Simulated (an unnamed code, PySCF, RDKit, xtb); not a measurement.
**Isomers of C2H6BrGaS, a sample narrowed down**

Which of a sample of isomers of C2H6BrGaS is the most stable in the gas at 298.15 K, and what are its properties? The sample is small against all isomers, and the most stable one of this formula need not be in it.

The funnel: GFN2-xTB relaxations, single points with a density functional, relaxations at r2SCAN-D4/def2-SVP, harmonic vibrations (at GFN2-xTB), and a last energy at a higher level. All values are calculated.

1 further run of the same task is left out (set aside as unsound or not needed).

**1. Drawing up candidates**

Isomers were taken from a list of plausible structures; this is a sample, not all of them. That gives 3 candidates.

```tsv
label	SMILES	spin
c136	[CH3][Ga]([SH])[CH2]Br	singlet
c199	[CH3][Ga]([Br])[CH2]S	singlet
c448	S[CH2][GaH][CH2]Br	singlet
```

Candidates are built by distance geometry, with a force field where one applies, in up to four conformers (letters a to d).

**Question.** With final energies at CCSD(T)/def2-SVP + MP2/def2-TZVPP - MP2/def2-SVP, which structure will this search put lowest in free energy, and by what margin?

| quantity | value |
| --- | --- |
| lowest structure found | [CH3][Ga]([Br])[CH2]S, singlet |
| next finalist | [CH3][Ga]([SH])[CH2]Br, singlet, 8.8 kcal/mol higher in G |
| share at equilibrium, among the finalists | 100.0 % |
| dipole moment (PBE0/def2-SVPD) | 1.49 D |
| HOMO energy (PBE0/def2-SVPD) | -6.85 eV |
| LUMO energy (PBE0/def2-SVPD) | -1.34 eV |
| HOMO–LUMO gap (PBE0/def2-SVPD) | 5.51 eV |
| lowest excitation (TD-PBE0/def2-SVPD) | 4.33 eV (f = 0.001) |
| strongest of the states computed, same level | 6.10 eV (f = 0.122) |
| lowest triplet excitation, same level, Tamm-Dancoff | 4.14 eV |
| vertical ionisation energy | 8.80 eV |
| vertical electron affinity | -0.13 eV (unbound: the value depends on the basis) |
| vertical triplet less singlet | +4.35 eV |

The search ends on `[CH3][Ga]([Br])[CH2]S`. The margin of 8.8 kcal/mol over the next finalist is beyond the usual error of the last level; it says nothing of structures that weren't ranked. r2SCAN-D4/def2-SVP, relaxed, HF/def2-SVP and MP2/def2-SVP already put its bonding pattern lowest among the structures in one piece. 2 minima inside the window were never screened. The search is not exhaustive (a finite list of starts, one conformer a finalist), so a lower isomer can't be ruled out. Only 3 drawn patterns were tried, so whole families of isomers are missing, and the result ranks this sample alone. The lowest isomer need not be the one that is made and kept in a bottle, which depends on barriers.
